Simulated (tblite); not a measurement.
# How the settings of tblite move a run on ZnCdO2

Simulated with tblite 0.8.0. This is a test of settings. The cell was built from a prototype and was relaxed with r2SCAN in plane waves (unnamed code). It may be hypothetical. All runs are without spin polarisation.

Space group P4/mmm (No. 123), tetragonal; a = 3.201 Å, c = 4.515 Å in the conventional setting, 11.57 Å³ an atom. Around Cd lie 6 O at 2.26 Å; around O lie 2 Cd at 2.26 Å and 4 Zn at 2.26 Å; around Zn lie 6 O at 2.26 Å; around O lie 2 Zn at 2.26 Å and 4 Cd at 2.26 Å.

The base run uses GFN1-xTB on a cluster of 72 atoms.

```python
import json
from ase import Atoms
from ase.build import make_supercell
from ase.units import Bohr, GPa, Hartree
from tblite.interface import Calculator

atoms = Atoms(['Cd', 'O', 'Zn', 'O'],
              cell=[[3.20144304, 0.0, 0.0], [0.0, 3.20144304, 0.0], [0.0, 0.0, 4.51508009]],
              scaled_positions=[[0.0, 0.0, 0.0], [0.0, 0.0, 0.5], [0.5, 0.5, 0.5], [0.5, 0.5, 0.0]],
              pbc=True)
cluster = make_supercell(atoms, [[3, 0, 0], [0, 3, 0], [0, 0, 2]])
calc = Calculator('GFN1-xTB', cluster.numbers, cluster.positions / Bohr, lattice=cluster.cell[:] / Bohr, periodic=cluster.pbc)
calc.set('temperature', 0.02 / Hartree)
calc.set('max-iter', 150)
res = calc.singlepoint()
levels = res.get('orbital-energies') * Hartree
nv = round(res.get('orbital-occupations').sum() / 2)
cells = len(cluster) // len(atoms)
out = {'energy_per_cell': res.get('energy') * Hartree / cells, 'homo': levels[nv - 1], 'lumo': levels[nv],
       'stress': (-res.get('virial') * Hartree / cluster.get_volume() / GPa).tolist(), 'charges': res.get('charges')[:len(atoms)].tolist(), 'electrons': 2 * nv / cells}
json.dump(out, open('results.json', 'w'))
for key, value in out.items():
    print(key, value)
```

Command: `python run.py`. It took 7.1 s on 1 thread of Intel(R) Xeon(R) Platinum 8259CL CPU @ 2.50GHz (Skylake/Cascade Lake), on a shared host, peak memory 0.1 GiB.

It converged with no gap at the points read and a pressure of 19.24 GPa (positive in compression). xTB was fitted to molecules, so gaps, charges and pressures of solids can be far off.

Each further run moved one setting: accuracy (scale of the thresholds); temperature (electronic temperature in eV); max-iter (limit on cycles); cluster (size of the cluster in conventional cells). Changes are from the base run, which isn't itself converged in every setting; energies of another Hamiltonian, functional, basis or charge aren't compared, and those at a high electronic temperature are mostly its entropy term.

```csv
setting,how it ended,gap change (eV),energy change (meV/atom),pressure change (GPa),time (s)
accuracy = 10.0,converged,0.00,0.0,0.00,5.9
accuracy = 0.01,converged,0.00,0.0,0.00,10
temperature = 0.1,converged,0.00,-8.7,0.05,7.6
max-iter = 5 (poor on purpose),not converged,–,–,–,9.5
cluster = 1x1x1 (poor on purpose),converged,0.01,2041.2,28.11,1.3
```

accuracy = 10.0 changes nothing that matters here. accuracy = 0.01 changes nothing that matters here. With max-iter = 5 the cycle ended unconverged.

The end of the log, shortened, for max-iter = 5:

```
------------------------------------------------------------
  cycle        total energy    energy error   density error
------------------------------------------------------------
      1     -139.4293146117  -1.3897761E+02   1.2346335E+00
      2     -81.73274322764   5.7696571E+01   1.4811396E+00
      3     -191.8544647588  -1.1012172E+02   3.8356485E-01
      4     -194.7694675415  -2.9150028E+00   1.9375492E-01
      5     -195.3577618932  -5.8829435E-01   1.4599642E-01
------------------------------------------------------------
 total:                                   7.976 sec
tblite.exceptions.TBLiteRuntimeError: SCF not converged in 5 cycles
```

Spin-orbit coupling is left out.
